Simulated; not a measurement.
**CH3Cl2Pb− (SMILES [CH3][Pb-]([Cl])[Cl]): a chain of runs**

We compute a geometry optimisation (PBE/def2-SVP), then the harmonic vibrations of CH3Cl2Pb−. 

The calculation is run with an electronic-structure code.

**1. The system as given**

CH3Cl2Pb−: 7 atoms, total charge -1, spin state singlet. As SMILES, `[CH3][Pb-]([Cl])[Cl]`. Geometry: a GFN2-xTB relaxation, a rough one for these elements and not checked as a minimum. The run starts from this shape.

Bond lengths: C1–Pb2 2.401 Å, Pb2–Cl3 2.608 Å, Pb2–Cl4 2.609 Å, C1–H5 1.091 Å, C1–H6 1.085 Å, C1–H7 1.085 Å. Angles: C1–Pb2–Cl3 96.4°, C1–Pb2–Cl4 96.3°, Cl3–Pb2–Cl4 107.3°, Pb2–C1–H5 109.8°, Pb2–C1–H6 112.2°, Pb2–C1–H7 112.6°, H5–C1–H6 107.4°, H5–C1–H7 107.3°, H6–C1–H7 107.3°.

**2. A geometry optimisation at PBE/def2-SVP (core potential) (run 1)**

Contents of molecule.yaml:

```yaml
basis:
  gaussian: {orbitals: def2-SVP}
crystal:
  periodic: [false, false, false]
  atoms:
    - {symbol: C, position_ang: [-1.033460, -0.001700, -0.010310]}
    - {symbol: Pb, position_ang: [1.161720, 0.001720, -0.982990]}
    - {symbol: Cl, position_ang: [2.046150, -2.096670, 0.289000]}
    - {symbol: Cl, position_ang: [2.035410, 2.105320, 0.288230]}
    - {symbol: H, position_ang: [-1.782520, -0.144760, -0.789970]}
    - {symbol: H, position_ang: [-1.261030, 0.933400, 0.491200]}
    - {symbol: H, position_ang: [-1.166290, -0.797300, 0.714840]}
total_charge: -1
hamiltonian: {xc: pbe}
relax: {f_tol: 0.002}
output: {orbitals: {seedname: orbitals}}
```

Command:

```
$ dft run molecule.yaml --threads 1 --pin off --max-ram 2610MiB --events-out events.jsonl --progress --plain --runs-dir runs
```

Log:

```text
Warning: RAYON_NUM_THREADS=1 ignored (pool sized by the plan → 1); use --threads N
The last accepted step is kept in runs//last_step.txt (removed where the run ends without a failure and the disk answers)
[... 17 lines left out ...]
1018 factors; their error is unknown
[... 11 lines left out ...]
1018 factors; their error is unknown
[... 12 lines left out ...]
1018 factors; their error is unknown
[... 11 lines left out ...]
1018 factors; their error is unknown
[... 12 lines left out ...]
1018 factors; their error is unknown
[... 5 lines left out ...]
1018 factors; their error is unknown
[... 5 lines left out ...]
1018 factors; their error is unknown
[... 5 lines left out ...]
1018 factors; their error is unknown
[... 6 lines left out ...]
1018 factors; their error is unknown
[... 4 lines left out ...]
1018 factors; their error is unknown
[... 3 lines left out ...]
Total energy: -31364.33931989 eV, -1152.6182104932 hartree
[... 7 lines left out ...]
Dipole moment:    -0.332635    -0.029813    -0.873160 e Å
```

It took 29 s on 1 thread of Intel Xeon Platinum 8488C (Sapphire Rapids), shared host; peak memory 0.15 GiB.

Steps, from the record of the run:

| step | energy from the first frame kept (eV) | largest force (eV/Å) |
| --- | --- | --- |
| 1 | 0.0000 | 0.9218 |
| 2 | -0.0658 | 0.2174 |
| 3 | -0.0696 | 0.0527 |
| 4 | -0.0695 | 0.0522 |
| 5 | -0.0699 | 0.0146 |
| 6 | -0.0700 | 0.0069 |
| 7 | -0.0701 | 0.0016 |
| 8 | -0.0701 | 0.0615 |
| 9 | -0.0703 | 0.0063 |
| 10 | -0.0703 | 0.0040 |
| 11 | -0.0703 | 0.0112 |
| 12 | -0.0703 | 0.0093 |
| 13 | -0.0703 | 0.0028 |
| 14 | -0.0703 | 0.0003 |

After the run. Bond lengths: C1–Pb2 2.376 Å, Pb2–Cl3 2.639 Å, Pb2–Cl4 2.639 Å, C1–H5 1.112 Å, C1–H6 1.109 Å, C1–H7 1.109 Å. Angles: C1–Pb2–Cl3 92.9°, C1–Pb2–Cl4 92.9°, Cl3–Pb2–Cl4 103.8°, Pb2–C1–H5 112.0°, Pb2–C1–H6 107.7°, Pb2–C1–H7 107.7°, H5–C1–H6 109.8°, H5–C1–H7 109.8°, H6–C1–H7 109.8°.

**3. The harmonic vibrations at PBE/def2-SVP (core potential) (run 2)**

Contents of job.yaml:

```yaml
crystal:
  periodic: [false, false, false]
  atoms:
    - {symbol: C, position_ang: [-1.015762, -0.011279, -0.035930]}
    - {symbol: Pb, position_ang: [1.127923, -0.020820, -1.061644]}
    - {symbol: Cl, position_ang: [1.969572, -2.045965, 0.407141]}
    - {symbol: Cl, position_ang: [1.927865, 2.106001, 0.281348]}
    - {symbol: H, position_ang: [-1.836967, -0.045130, -0.785399]}
    - {symbol: H, position_ang: [-1.096604, 0.915179, 0.567636]}
    - {symbol: H, position_ang: [-1.076047, -0.897976, 0.626849]}
basis:
  gaussian: {orbitals: def2-SVP}
total_charge: -1
hamiltonian: {xc: {name: PBE}}
phonons: {temperatures: {t_min: 298.15, t_max: 298.15, t_step: 1}}
```

Command:

```
$ dft run job.yaml --threads 1 --pin off --max-ram 2610MiB --events-out events.jsonl --progress --plain --runs-dir runs
```

Log, cut to the lines that bear on the results:

```text
Warning: RAYON_NUM_THREADS=1 ignored (pool sized by the plan → 1); use --threads N
[...]
1018 factors; their error is unknown
[...]
1018 factors; their error is unknown
[...]
1018 factors; their error is unknown
[...]
1018 factors; their error is unknown
[...]
1018 factors; their error is unknown
[...]
1018 factors; their error is unknown
[...]
1018 factors; their error is unknown
[...]
1018 factors; their error is unknown
[...]
1018 factors; their error is unknown
[...]
1018 factors; their error is unknown
[...]
1018 factors; their error is unknown
[...]
1018 factors; their error is unknown
[...]
1018 factors; their error is unknown
[...]
1018 factors; their error is unknown
[...]
1018 factors; their error is unknown
[...]
1018 factors; their error is unknown
[...]
1018 factors; their error is unknown
[...]
1018 factors; their error is unknown
[...]
Dipole moment:    -0.332639    -0.029815    -0.873152 e Å
Vibrations: 59.31 77.99 106.48 110.85 236.42 248.99 381.21 584.38 584.57 1023.66 1365.51 1385.55 2944.50 3058.85 3088.18 cm⁻¹, zero-point energy 0.945780 eV
```

Run time: 49 s. Hardware: 1 thread of Intel Xeon Platinum 8488C (Sapphire Rapids), shared host; peak memory 0.15 GiB.

**4. Outcome**

```
                                                                  quantity           value
                              run 1, PBE/def2-SVP: total energy at the end  -1152.61821 Eh
                                          run 1, PBE/def2-SVP: HOMO energy        -0.50 eV
                                          run 1, PBE/def2-SVP: LUMO energy         3.10 eV
run 1, PBE/def2-SVP: HOMO–LUMO gap (to an unbound level, set by the basis)         3.61 eV
                             run 2, PBE/def2-SVP: largest force on an atom      0.001 eV/Å
                           run 2, PBE/def2-SVP: lowest harmonic wavenumber         59 cm⁻¹
                          run 2, PBE/def2-SVP: highest harmonic wavenumber       3088 cm⁻¹
                                    run 2, PBE/def2-SVP: zero-point energy     91.3 kJ/mol
```

The optimisation (run 1, PBE/def2-SVP) took 13 steps and changed the energy by -0.070 eV. Mulliken charges (run 1, PBE/def2-SVP) run from -0.50 on Cl4 to +0.31 on Pb2; they depend strongly on the basis. All 15 modes (run 2, PBE/def2-SVP) are real, so the shape is a minimum at this level.
